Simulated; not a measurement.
# SiB4C: a trial structure relaxed, part 3 of 3

Where does this trial cell of SiB4C go when cell and atoms are let free?

DFT PBE, scalar-relativistic, plane waves, PAW. Earlier steps stand in the parts before.

## Step 6: Final relaxation

The end of the coarse run is made exact in the group found at a tolerance of 0.06 Å and reduced to its primitive cell.

Contents of input.yaml:

```yaml
crystal:
  lattice:
    - [2.8181251723, 0.0, 0.0]
    - [0.0, 2.8181251723, 0.0]
    - [0.0, 0.0, 5.5964986542]
  atoms:
    - { symbol: Si, position: [0.5, 0.5, 0.5] }
    - { symbol: B, position: [0.5, 0.0, 0.7838504802] }
    - { symbol: B, position: [0.0, 0.5, 0.2161495198] }
    - { symbol: B, position: [0.5, 0.0, 0.2161495198] }
    - { symbol: B, position: [0.0, 0.5, 0.7838504802] }
    - { symbol: C, position: [0.0, 0.0, 0.0] }
basis:
  ecutwfc: 420
kpoints:
  mp_grid: { grid: [14, 14, 8] }
hamiltonian:
  xc: pbe
scf:
  occupations: { method: gaussian, width: 0.1 }
output:
  forces: true
  stress: true
  eigenvalues: true
relax:
  adjacent_minimum: "off"
  f_tol: 0.01
  max_steps: 80
  cell: { stress_tol: 0.05 }
```

On the command line:

```sh
$ dft run input.yaml --threads 1 --pin off --max-ram 2560MiB --backend cpu --events-out ev --progress --plain --runs-dir out
```

Log:

```text
Warning: RAYON_NUM_THREADS=1 ignored (pool sized by the plan → 1); use --threads N
Engine: dft, x86_64-unknown-linux-gnu
Pseudopotentials: kind: paw
Pseudopotential: Si, paw, valence charge 4, recommended cutoff 420 eV (normal), Si.paw
Pseudopotential: B, paw, valence charge 3, recommended cutoff 420 eV (normal), B.paw
Pseudopotential: C, paw, valence charge 4, recommended cutoff 420 eV (normal), C.paw
Functional definition: PBE
  parameter kappa = 0.804
  parameter beta = 0.06672455060314922
  exchange = pbe_x(kappa = kappa, mu = beta*pi^2/3)
  correlation = pbe_c(beta = beta)
Crystal: 6 atoms, lattice volume = 44.446 Å³
Basis set: ecut = 420 eV, 879 PW (Γ), exchange–correlation on 40×40×80 points (8 copies of the dense FFT grid, shifted against one another)
Bands: 16, of which v1, the nominal top of the filled ones, is band 10 counted from 1 (9 counted from 0)
Symmetry: 16 space group operations
Space group: P4/mmm (ITA 123), of the structure as read, at distance tolerance 3.5e-5 Å
k-points: 180 of 1568
Non-local potential: Si, projectors of the file, l = 0: 2, l = 1: 2, l = 2: 2
Non-local potential: B, projectors of the file, l = 0: 2, l = 1: 2, l = 2: 1
Non-local potential: C, projectors of the file, l = 0: 2, l = 1: 2, l = 2: 1
PAW form: soft (Blöchl's): semilocal exchange-correlation on the pseudo side does not see the compensation charge
PAW one-centre angular grid: Si, 110 points (default); XC on 64 Gauss nodes
PAW one-centre angular grid: B, 110 points (default); XC on 64 Gauss nodes
PAW one-centre angular grid: C, 110 points (default); XC on 64 Gauss nodes
Initial density: superposition of atomic densities (neutral atoms: chi_scale 0, normalization atom), corrected by the library's trained network
Initial wavefunctions: pseudopotential atomic-orbital guess
Functional: x = pbe(κ = 0.804, μ = 0.2195149727645171), c = pbe(β = 0.06672455060314922)
SCF iter   1: F=—  HF=-1503.532295 eV  |F-HF|=—  |Δ(HF+E_count)|=         —  Δρ=7.93e-3  dr2=2.34e-2  ethr=1.77e-3  ⟨swp⟩=5.9  Hψ=16265  notcnv=0
preconditioner: auto → none  [metal: Δε(μ)=0.023 eV  Ē_g=11.579 eV  σ=0.100 eV  W_gap=0.13  n_scr=8 (ndim 8)  ℏωp=24.9 eV  f_vac=0.000  D(μ)=1.68/eV (n_scr^D=16)  sad-step TF]
SCF iter   2: F=—  HF=-1503.530352 eV  |F-HF|=—  |Δ(HF+E_count)|=   1.94e-3  Δρ=4.97e-3  dr2=9.89e-3  ethr=1.17e-4  ⟨swp⟩=1.0  Hψ=4320  notcnv=0
SCF iter   3: F=—  HF=-1503.528941 eV  |F-HF|=—  |Δ(HF+E_count)|=   1.41e-3  Δρ=4.36e-4  dr2=1.26e-4  ethr=4.95e-5  ⟨swp⟩=2.3  Hψ=4484  notcnv=0
SCF iter   4: F=—  HF=-1503.528960 eV  |F-HF|=—  |Δ(HF+E_count)|=   1.97e-5  Δρ=2.20e-4  dr2=1.17e-4  ethr=6.30e-7  ⟨swp⟩=2.1  Hψ=3807  notcnv=0
SCF iter   5: F=—  HF=-1503.528937 eV  |F-HF|=—  |Δ(HF+E_count)|=   2.34e-5  Δρ=3.55e-5  dr2=5.87e-7  ethr=5.83e-7  ⟨swp⟩=2.2  Hψ=3419  notcnv=0
SCF iter   6: F=—  HF=-1503.528942 eV  |F-HF|=—  |Δ(HF+E_count)|=   4.78e-6  Δρ=8.23e-6  dr2=4.69e-8  ethr=5.00e-10  ⟨swp⟩=8.7  Hψ=14372  notcnv=0
SCF iter   7: F=-1503.528942 eV  HF=-1503.528942 eV  |F-HF|=1.65e-9  |Δ(HF+E_count)|=  4.17e-10  Δρ=1.44e-6  dr2=2.29e-9  ethr=2.35e-10  ⟨swp⟩=2.1  Hψ=9176  notcnv=0
SCF 1 converged in 7 iterations: F = -1503.528942 eV  dr2 = 2.29e-9
relax step   1: F+E_penalty+E_count = -1503.52894174 eV  Δ(F+E_penalty+E_count) = +0.000e0 eV  max|allowed force component| = 8.953e-2 eV/Å  Δτ_max = 0.0000 Å  P = -0.504 GPa  Ω = 44.446 Å³  (7 SCF iters, dr2 threshold 1.00e-7 eV, accepted)
Crystal: 6 atoms, lattice volume = 44.339 Å³
Initial density: handed on by an earlier stage of this run
Initial wavefunctions: those handed on with the density
iter 1 solved again at ethr=4.53e-6 eV; its pass at ethr=3.10e-3 eV (dr2=9.05e-4 eV) is discarded
SCF iter   1: F=—  HF=-1503.536715 eV  |F-HF|=—  |Δ(HF+E_count)|=         —  Δρ=1.17e-3  dr2=9.93e-4  ethr=4.53e-6  ⟨swp⟩=2.1  Hψ=18179  notcnv=0
preconditioner: auto → none  [metal: Δε(μ)=0.011 eV  Ē_g=11.583 eV  σ=0.100 eV  W_gap=0.06  n_scr=8 (ndim 8)  ℏωp=24.9 eV  f_vac=0.000  D(μ)=1.65/eV (n_scr^D=16)]
SCF iter   2: F=—  HF=-1503.536526 eV  |F-HF|=—  |Δ(HF+E_count)|=   1.89e-4  Δρ=4.46e-4  dr2=8.61e-5  ethr=4.53e-6  ⟨swp⟩=2.1  Hψ=3764  notcnv=0
SCF iter   3: F=—  HF=-1503.536520 eV  |F-HF|=—  |Δ(HF+E_count)|=   6.04e-6  Δρ=2.33e-4  dr2=8.82e-6  ethr=4.31e-7  ⟨swp⟩=2.4  Hψ=3878  notcnv=0
SCF iter   4: F=—  HF=-1503.536521 eV  |F-HF|=—  |Δ(HF+E_count)|=   9.10e-7  Δρ=7.62e-5  dr2=8.70e-7  ethr=4.41e-8  ⟨swp⟩=1.3  Hψ=3253  notcnv=0
iter 5 did not close the SCF: its close was put off for the readings that it lacked (scf_convergence_deferred on its scf_iter line)
SCF iter   5: F=-1503.536521 eV  HF=-1503.536521 eV  |F-HF|=5.18e-9  |Δ(HF+E_count)|=   1.88e-7  Δρ=1.17e-5  dr2=1.92e-8  ethr=4.35e-9  ⟨swp⟩=2.0  Hψ=4609  notcnv=0
SCF iter   6: F=-1503.536521 eV  HF=-1503.536521 eV  |F-HF|=1.41e-10  |Δ(HF+E_count)|=   7.53e-9  Δρ=1.06e-6  dr2=1.42e-10  ethr=9.59e-11  ⟨swp⟩=1.2  Hψ=8730  notcnv=0
SCF 2 converged in 6 iterations: F = -1503.536521 eV  dr2 = 1.42e-10
relax step   2: F+E_penalty+E_count = -1503.53652110 eV  Δ(F+E_penalty+E_count) = -7.579e-3 eV  max|allowed force component| = 1.969e-2 eV/Å  Δτ_max = 0.0038 Å  P = +0.059 GPa  Ω = 44.339 Å³  energy of the carried Pulay correction = +1.971e-4 eV  (6 SCF iters, dr2 threshold 6.00e-7 eV, accepted)
Crystal: 6 atoms, lattice volume = 44.341 Å³
iter 1 solved again at ethr=2.71e-7 eV; its pass at ethr=3.10e-3 eV (dr2=5.42e-5 eV) is discarded
SCF iter   1: F=—  HF=-1503.536618 eV  |F-HF|=—  |Δ(HF+E_count)|=         —  Δρ=2.05e-4  dr2=5.61e-5  ethr=2.71e-7  ⟨swp⟩=1.3  Hψ=15873  notcnv=0
preconditioner: auto → none  [metal: Δε(μ)=0.023 eV  Ē_g=11.582 eV  σ=0.100 eV  W_gap=0.13  n_scr=8 (ndim 8)  ℏωp=24.9 eV  f_vac=0.000  D(μ)=1.66/eV (n_scr^D=16)]
SCF iter   2: F=—  HF=-1503.536613 eV  |F-HF|=—  |Δ(HF+E_count)|=   4.82e-6  Δρ=6.04e-5  dr2=3.70e-6  ethr=2.71e-7  ⟨swp⟩=2.1  Hψ=3678  notcnv=0
iter 3 did not close the SCF: its close was put off for the readings that it lacked (scf_convergence_deferred on its scf_iter line)
SCF iter   3: F=-1503.536612 eV  HF=-1503.536612 eV  |F-HF|=8.27e-8  |Δ(HF+E_count)|=   7.84e-7  Δρ=3.26e-5  dr2=2.89e-7  ethr=1.85e-8  ⟨swp⟩=2.2  Hψ=3870  notcnv=0
iter 4 did not close the SCF: its close was put off for the readings that it lacked (scf_convergence_deferred on its scf_iter line)
SCF iter   4: F=-1503.536612 eV  HF=-1503.536612 eV  |F-HF|=7.30e-10  |Δ(HF+E_count)|=   4.73e-8  Δρ=5.92e-6  dr2=8.08e-9  ethr=1.45e-9  ⟨swp⟩=1.7  Hψ=3859  notcnv=0
iter 5 did not close the SCF: its close was put off for the readings that it lacked (scf_convergence_deferred on its scf_iter line)
SCF iter   5: F=-1503.536612 eV  HF=-1503.536612 eV  |F-HF|=3.93e-11  |Δ(HF+E_count)|=  2.05e-12  Δρ=7.62e-7  dr2=1.05e-10  ethr=4.04e-11  ⟨swp⟩=2.2  Hψ=4626  notcnv=0
SCF iter   6: F=-1503.536612 eV  HF=-1503.536612 eV  |F-HF|=9.09e-13  |Δ(HF+E_count)|=  5.02e-11  Δρ=9.53e-8  dr2=1.93e-12  ethr=1.00e-12  ⟨swp⟩=1.0  Hψ=6690  notcnv=0
SCF 3 converged in 6 iterations: F = -1503.536612 eV  dr2 = 1.93e-12
relax step   3: F+E_penalty+E_count = -1503.53661233 eV  Δ(F+E_penalty+E_count) = -9.123e-5 eV  max|allowed force component| = 1.582e-2 eV/Å  Δτ_max = 0.0006 Å  P = +0.044 GPa  Ω = 44.341 Å³  energy of the carried Pulay correction = +1.935e-4 eV  (6 SCF iters, dr2 threshold 3.51e-7 eV, accepted)
Crystal: 6 atoms, lattice volume = 44.354 Å³
iter 1 solved again at ethr=5.56e-7 eV; its pass at ethr=3.10e-3 eV (dr2=1.11e-4 eV) is discarded
SCF iter   1: F=—  HF=-1503.536659 eV  |F-HF|=—  |Δ(HF+E_count)|=         —  Δρ=2.96e-4  dr2=1.14e-4  ethr=5.56e-7  ⟨swp⟩=1.0  Hψ=15780  notcnv=0
preconditioner: auto → none  [metal: Δε(μ)=0.023 eV  Ē_g=11.580 eV  σ=0.100 eV  W_gap=0.13  n_scr=8 (ndim 8)  ℏωp=24.9 eV  f_vac=0.000  D(μ)=1.68/eV (n_scr^D=16)]
SCF iter   2: F=—  HF=-1503.536638 eV  |F-HF|=—  |Δ(HF+E_count)|=   2.06e-5  Δρ=9.00e-5  dr2=7.62e-6  ethr=5.56e-7  ⟨swp⟩=2.1  Hψ=3652  notcnv=0
SCF iter   3: F=—  HF=-1503.536642 eV  |F-HF|=—  |Δ(HF+E_count)|=   3.88e-6  Δρ=4.85e-5  dr2=6.70e-7  ethr=3.81e-8  ⟨swp⟩=2.2  Hψ=3900  notcnv=0
iter 4 did not close the SCF: its close was put off for the readings that it lacked (scf_convergence_deferred on its scf_iter line)
SCF iter   4: F=-1503.536642 eV  HF=-1503.536642 eV  |F-HF|=2.40e-9  |Δ(HF+E_count)|=   9.42e-8  Δρ=9.24e-6  dr2=2.15e-8  ethr=3.35e-9  ⟨swp⟩=1.5  Hψ=3597  notcnv=0
iter 5 did not close the SCF: its close was put off for the readings that it lacked (scf_convergence_deferred on its scf_iter line)
SCF iter   5: F=-1503.536642 eV  HF=-1503.536642 eV  |F-HF|=1.21e-10  |Δ(HF+E_count)|=  2.71e-10  Δρ=1.17e-6  dr2=2.42e-10  ethr=1.08e-10  ⟨swp⟩=2.3  Hψ=4648  notcnv=0
SCF iter   6: F=-1503.536642 eV  HF=-1503.536642 eV  |F-HF|=1.14e-12  |Δ(HF+E_count)|=  1.33e-10  Δρ=1.27e-7  dr2=4.23e-12  ethr=1.21e-12  ⟨swp⟩=1.1  Hψ=8122  notcnv=0
SCF 4 converged in 6 iterations: F = -1503.536642 eV  dr2 = 4.23e-12
relax step   4: F+E_penalty+E_count = -1503.53664200 eV  Δ(F+E_penalty+E_count) = -2.967e-5 eV  max|allowed force component| = 1.639e-3 eV/Å  Δτ_max = 0.0013 Å  P = -0.033 GPa  Ω = 44.354 Å³  energy of the carried Pulay correction = +1.688e-4 eV  (6 SCF iters, dr2 threshold 5.40e-8 eV, accepted)
Initial wavefunctions: pseudopotential atomic-orbital guess (no wavefunctions were taken with the density)
iter 1 solved again at ethr=2.14e-7 eV; its pass at ethr=3.10e-3 eV (dr2=4.29e-5 eV) is discarded
SCF iter   1: F=—  HF=-1503.536672 eV  |F-HF|=—  |Δ(HF+E_count)|=         —  Δρ=3.34e-5  dr2=4.85e-8  ethr=2.14e-7  ⟨swp⟩=3.0  Hψ=23390  notcnv=0
SCF iter   2: F=—  HF=-1503.536678 eV  |F-HF|=—  |Δ(HF+E_count)|=   5.41e-6  Δρ=1.70e-5  dr2=1.27e-8  ethr=2.42e-10  ⟨swp⟩=2.3  Hψ=4767  notcnv=0
SCF iter   3: F=—  HF=-1503.536678 eV  |F-HF|=—  |Δ(HF+E_count)|=   8.06e-8  Δρ=1.41e-6  dr2=1.88e-9  ethr=6.34e-11  ⟨swp⟩=2.0  Hψ=4667  notcnv=0
SCF iter   4: F=—  HF=-1503.536678 eV  |F-HF|=—  |Δ(HF+E_count)|=  2.54e-10  Δρ=4.43e-7  dr2=6.11e-11  ethr=9.42e-12  ⟨swp⟩=2.2  Hψ=3545  notcnv=0
iter 5 did not close the SCF: its close was put off for the readings that it lacked (scf_convergence_deferred on its scf_iter line)
SCF iter   5: F=-1503.536678 eV  HF=-1503.536678 eV  |F-HF|=9.55e-12  |Δ(HF+E_count)|=  1.36e-12  Δρ=2.22e-7  dr2=2.05e-11  ethr=1.00e-12  ⟨swp⟩=1.0  Hψ=2885  notcnv=0
SCF iter   6: F=-1503.536678 eV  HF=-1503.536678 eV  |F-HF|=2.27e-13  |Δ(HF+E_count)|=  6.82e-13  Δρ=2.33e-8  dr2=2.45e-13  ethr=1.00e-12  ⟨swp⟩=3.3  Hψ=10337  notcnv=0
SCF 5 converged in 6 iterations: F = -1503.536678 eV  dr2 = 2.45e-13
relax step   5: F+E_penalty+E_count = -1503.53667790 eV  Δ(F+E_penalty+E_count) = -3.589e-5 eV  max|allowed force component| = 1.746e-3 eV/Å  Δτ_max = 0.0000 Å  P = -0.037 GPa  Ω = 44.354 Å³  stress off target by 6.60e-2 GPa  SCF on the basis re-selected at this cell (its energy is not comparable with the rows above)  (6 SCF iters)
basis re-selected at this cell: Δ(F+E_penalty+E_count) = -3.589e-5 eV, ΔP = -0.004 GPa vs the last step (what re-selecting the basis moved, of the pressure what is left beyond the Pulay correction that the steps carried, after the strain that the cell walked since its last selection, with what the two solves' SCF thresholds leave and, on support functions, any second-order correction that the steps lacked; it is no measure of the basis error at this ecutwfc). This SCF's stress stands 6.60e-2 GPa from its target on what of the cell is left free (relax.cell.stress_tol is 5.00e-2 GPa) and its largest allowed force component is 1.75e-3 eV/Å (relax.f_tol is 1.00e-2 eV/Å): not within both, so this SCF does not close the relaxation
Crystal: 6 atoms, lattice volume = 44.345 Å³
Basis set: ecut = 420 eV, 871 PW (Γ), exchange–correlation on 40×40×80 points (8 copies of the dense FFT grid, shifted against one another)
iter 1 solved again at ethr=2.51e-8 eV; its pass at ethr=3.10e-3 eV (dr2=5.01e-6 eV) is discarded
SCF iter   1: F=—  HF=-1503.536692 eV  |F-HF|=—  |Δ(HF+E_count)|=         —  Δρ=6.50e-5  dr2=5.22e-6  ethr=2.51e-8  ⟨swp⟩=1.3  Hψ=15894  notcnv=0
preconditioner: auto → none  [metal: Δε(μ)=0.022 eV  Ē_g=11.582 eV  σ=0.100 eV  W_gap=0.12  n_scr=8 (ndim 8)  ℏωp=24.9 eV  f_vac=0.000  D(μ)=1.68/eV (n_scr^D=16)]
SCF iter   2: F=—  HF=-1503.536697 eV  |F-HF|=—  |Δ(HF+E_count)|=   5.12e-6  Δρ=1.93e-5  dr2=2.70e-7  ethr=2.51e-8  ⟨swp⟩=2.1  Hψ=3615  notcnv=0
SCF iter   3: F=—  HF=-1503.536697 eV  |F-HF|=—  |Δ(HF+E_count)|=   5.05e-8  Δρ=1.06e-5  dr2=3.59e-8  ethr=1.35e-9  ⟨swp⟩=2.3  Hψ=4123  notcnv=0
iter 4 did not close the SCF: its close was put off for the readings that it lacked (scf_convergence_deferred on its scf_iter line)
SCF iter   4: F=-1503.536697 eV  HF=-1503.536697 eV  |F-HF|=3.18e-10  |Δ(HF+E_count)|=   1.60e-9  Δρ=3.00e-6  dr2=2.66e-9  ethr=1.79e-10  ⟨swp⟩=1.3  Hψ=3233  notcnv=0
iter 5 did not close the SCF: its close was put off for the readings that it lacked (scf_convergence_deferred on its scf_iter line)
SCF iter   5: F=-1503.536697 eV  HF=-1503.536697 eV  |F-HF|=1.59e-11  |Δ(HF+E_count)|=  1.33e-10  Δρ=3.72e-7  dr2=3.32e-11  ethr=1.33e-11  ⟨swp⟩=2.3  Hψ=4645  notcnv=0
SCF iter   6: F=-1503.536697 eV  HF=-1503.536697 eV  |F-HF|=1.82e-12  |Δ(HF+E_count)|=  2.09e-11  Δρ=6.07e-8  dr2=2.29e-12  ethr=1.00e-12  ⟨swp⟩=1.3  Hψ=6649  notcnv=0
SCF 6 converged in 6 iterations: F = -1503.536697 eV  dr2 = 2.29e-12
relax step   6: F+E_penalty+E_count = -1503.53669662 eV  Δ(F+E_penalty+E_count) = -1.872e-5 eV  max|allowed force component| = 6.230e-5 eV/Å  Δτ_max = 0.0002 Å  P = +0.008 GPa  Ω = 44.345 Å³  energy of the carried Pulay correction = +1.475e-5 eV  (6 SCF iters, dr2 threshold 1.09e-8 eV, accepted)
iter 1 solved again at ethr=2.15e-7 eV; its pass at ethr=3.10e-3 eV (dr2=4.31e-5 eV) is discarded
SCF iter   1: F=—  HF=-1503.536679 eV  |F-HF|=—  |Δ(HF+E_count)|=         —  Δρ=1.84e-6  dr2=9.54e-10  ethr=2.15e-7  ⟨swp⟩=3.0  Hψ=23417  notcnv=0
eigensolver tolerance schedule: the retry pair's looser diagonalisation over-reported the residual by 45120.23 of it (diagonalisation noise at an unbounded share of the residual, at the tolerance the schedule requests for it); recorded, not acted on — ethr = c·dr2/N_el stays at c = 1.0e-1
preconditioner: auto → none  [metal: Δε(μ)=0.022 eV  Ē_g=11.581 eV  σ=0.100 eV  W_gap=0.12  n_scr=8 (ndim 8)  ℏωp=24.9 eV  f_vac=0.000  D(μ)=1.68/eV (n_scr^D=16)]
SCF iter   2: F=—  HF=-1503.536684 eV  |F-HF|=—  |Δ(HF+E_count)|=   5.09e-6  Δρ=1.05e-6  dr2=7.34e-10  ethr=4.77e-12  ⟨swp⟩=3.3  Hψ=6478  notcnv=0
SCF iter   3: F=—  HF=-1503.536684 eV  |F-HF|=—  |Δ(HF+E_count)|=  8.19e-11  Δρ=6.97e-7  dr2=1.68e-10  ethr=3.67e-12  ⟨swp⟩=1.1  Hψ=2891  notcnv=0
iter 4 did not close the SCF: its close was put off for the readings that it lacked (scf_convergence_deferred on its scf_iter line)
SCF iter   4: F=-1503.536684 eV  HF=-1503.536684 eV  |F-HF|=1.82e-12  |Δ(HF+E_count)|=  1.80e-11  Δρ=3.63e-7  dr2=3.37e-11  ethr=1.00e-12  ⟨swp⟩=1.1  Hψ=2964  notcnv=0
iter 5 did not close the SCF: its close was put off for the readings that it lacked (scf_convergence_deferred on its scf_iter line)
SCF iter   5: F=-1503.536684 eV  HF=-1503.536684 eV  |F-HF|=0.00e0  |Δ(HF+E_count)|=  1.55e-11  Δρ=3.28e-8  dr2=2.38e-13  ethr=1.00e-12  ⟨swp⟩=1.0  Hψ=2880  notcnv=0
SCF iter   6: F=-1503.536684 eV  HF=-1503.536684 eV  |F-HF|=2.27e-13  |Δ(HF+E_count)|=  4.55e-13  Δρ=7.76e-9  dr2=8.49e-15  ethr=1.00e-12  ⟨swp⟩=2.3  Hψ=8594  notcnv=0
SCF 7 converged in 6 iterations: F = -1503.536684 eV  dr2 = 8.49e-15
relax step   7: F+E_penalty+E_count = -1503.53668406 eV  Δ(F+E_penalty+E_count) = +1.255e-5 eV  max|allowed force component| = 6.174e-5 eV/Å  Δτ_max = 0.0000 Å  P = +0.008 GPa  Ω = 44.345 Å³  stress off target by 1.24e-2 GPa  SCF on the basis re-selected at this cell (its energy is not comparable with the rows above)  (6 SCF iters)
basis re-selected at this cell: Δ(F+E_penalty+E_count) = +1.255e-5 eV, ΔP = -0.000 GPa vs the last step (what re-selecting the basis moved, of the pressure what is left beyond the Pulay correction that the steps carried, after the strain that the cell walked since its last selection, with what the two solves' SCF thresholds leave and, on support functions, any second-order correction that the steps lacked; it is no measure of the basis error at this ecutwfc). This SCF's stress stands 1.24e-2 GPa from its target on what of the cell is left free (relax.cell.stress_tol is 5.00e-2 GPa) and its largest allowed force component is 6.17e-5 eV/Å (relax.f_tol is 1.00e-2 eV/Å): within both
SCF converged after 6 iterations
Free energy (F): -1503.536684 eV
Harris-Foulkes:  -1503.536684 eV  (|F-HF|=2.27e-13)
Internal energy: -1503.528268 eV  (E = F + TS)
E sigma→0 (E₀):  -1503.532476 eV
Entropy (-TS):   -0.008416 eV (-1.403 meV/atom)
Fermi energy:    12.880465 eV
--- Per-component energies (eV) ---
  E_band       = 99.173584
  E_kinetic    = 327.122922
  E_local      = -135.823231  (includes V_loc(G=0)·N_el)
  E_nonlocal   = 97.285066
  E_hartree    = 45.609245
  E_xc         = -233.927459
  E_vxc        = -262.145298  (∫ρ·V_xc dr)
  E_paw        = -925.121437  (= ΣΔE_a)
  E_vpaw       = -18.484370  (= ΣTr[D̂ρ^β])
  E_aug_tail   = 0.000005  (compensation charges beyond the density's cutoff)
  E_ewald      = -678.673379
  E_smearing   = -0.008416  (= −TS)
  E_closure    = 0.000000  (closes the sum)
  Σ components = -1503.536684   (vs F -1503.536684, Δ=0.00e0)
--- Forces (eV/Å), atoms counted from 1 ---
  atom   1  Si     0.00000000    -0.00000000     0.00000000
  atom   2  B      0.00000000    -0.00000000     0.00006174
  atom   3  B      0.00000000    -0.00000000    -0.00006174
  atom   4  B     -0.00000000     0.00000000    -0.00006174
  atom   5  B     -0.00000000     0.00000000     0.00006174
  atom   6  C     -0.00000000     0.00000000     0.00000000
  max |Σ_I F_I| component: 3.33e-16 eV/Å
--- Stress (GPa, compression-positive) ---
        0.005150       0.000000       0.000000
        0.000000       0.005150      -0.000000
        0.000000      -0.000000       0.012425
  P = ⅓ Tr σ = 0.0076 GPa (0.076 kbar)
--- Band table (eV; the first three rows and the last of 180) ---
  k-point 0: bands = ["-5.9979", "-1.5020", "-1.1519", "6.9546", "6.9546", "7.2302", "10.7635", "10.7635", "12.3943", "13.7888", "14.0188", "14.2713", "14.2713", "16.1108", "17.9802", "18.2368"]
  k-point 1: bands = ["-5.9644", "-2.1662", "-0.3539", "6.7802", "6.9739", "6.9739", "10.6453", "10.6453", "12.7682", "13.7938", "14.0121", "14.4858", "14.4858", "16.0986", "18.0086", "18.2543"]
  k-point 2: bands = ["-5.8756", "-2.8181", "0.7071", "5.7382", "7.0228", "7.0228", "10.3893", "10.3893", "13.5571", "13.8076", "13.9938", "15.0090", "15.0090", "15.9485", "18.2979", "18.3114"]
  k-point 179: bands = ["-1.0811", "2.7309", "2.7309", "2.8801", "3.3681", "3.8288", "5.2394", "5.2394", "10.2724", "10.2724", "12.5587", "13.0050", "13.0050", "13.6760", "14.2036", "16.1125"]
--- Relaxed structure (5 steps of the walk, 5 accepted, 2 SCFs on fresh bases) ---
  F+E_penalty+E_count = -1503.53668406 eV   max|allowed force component| = 6.174e-5 eV/Å   (the final SCF, on the basis selected at the relaxed cell)
  cell:  # Å, volume = 44.3448 Å³
    - [2.803545992825548, 1.9152778692653524e-34, -1.2688714513969475e-33]
    - [1.9152778692653524e-34, 2.803545992825548, -3.2559723777510995e-34]
    - [-2.557879857704483e-33, -6.466016914119029e-34, 5.6419309197963745]
  atoms:
    - { symbol: Si, position: [0.49999999999999994, 0.49999999999999994, 0.5] }
    - { symbol: B, position: [0.49999999999999994, -1.929871881938358e-36, 0.7835436313841624] }
    - { symbol: B, position: [4.4795825571695797e-35, 0.49999999999999994, 0.2164563686158375] }
    - { symbol: B, position: [0.49999999999999994, 2.0577884620091623e-37, 0.2164563686158375] }
    - { symbol: B, position: [-4.4901483370054356e-35, 0.49999999999999994, 0.7835436313841624] }
    - { symbol: C, position: [-2.598847797391045e-34, -2.3636759360916443e-36, 3.2288109628206078e-21] }
```

Run time: 33 s. Hardware: 1 thread of Intel Xeon 6975P-C (Granite Rapids), shared host; peak memory 0.46 GiB.

Step by step:

```csv
step,energy from step 1 (eV/cell),largest force component (eV/Å),pressure (GPa),volume (Å³)
1,0.0000,0.0895,-0.50,44.45
2,-0.0076,0.0197,0.06,44.34
3,-0.0077,0.0158,0.04,44.34
4,-0.0077,0.0016,-0.03,44.35
5,-0.0077,0.0017,-0.04,44.35
6,-0.0078,0.0001,0.01,44.34
7,-0.0077,0.0001,0.01,44.34
```

Step 1 is the start. Steps 5, 7 each repeat the geometry before them on a plane-wave basis chosen anew, so the energy can jump there without any move.

|  | before | after | change |
| --- | --- | --- | --- |
| a (Å) | 2.818 | 2.804 | -0.5 % |
| b (Å) | 2.818 | 2.804 | -0.5 % |
| c (Å) | 5.596 | 5.642 | +0.8 % |
| volume (Å³/atom) | 7.41 | 7.39 | -0.2 % |
| shortest distance (Å) | 1.857 | 1.859 | +0.1 % |
| space group (0.01 Å) | P4/mmm | P4/mmm | same |

The run keeps the 16 symmetry operations of the start, so it could not have lowered the symmetry.

## Step 7: Results

This closing draws on all 3 parts. Changes of volume or cell count from the first structure of part 1.

```
                              quantity                                                                      value
symmetry at the end (tolerance 0.05 Å)                                               space group P4/mmm (No. 123)
                     conventional cell  a = 2.804 Å, b = 2.804 Å, c = 5.642 Å, α = 90.00°, β = 90.00°, γ = 90.00°
                                volume                                                               7.39 Å³/atom
              energy over the elements                                                              +1.15 eV/atom
                       gap on the mesh                                                               none (metal)
```

What this shows: The space group P4/mmm (No. 123) is kept, and the volume per atom shrinks by 14.0 % from the first guess. The formation energy is positive, so the separate elements lie lower. No finished test with a distortion of lower symmetry is shown, so the end may be a saddle point. Other magnetic orders were not searched.
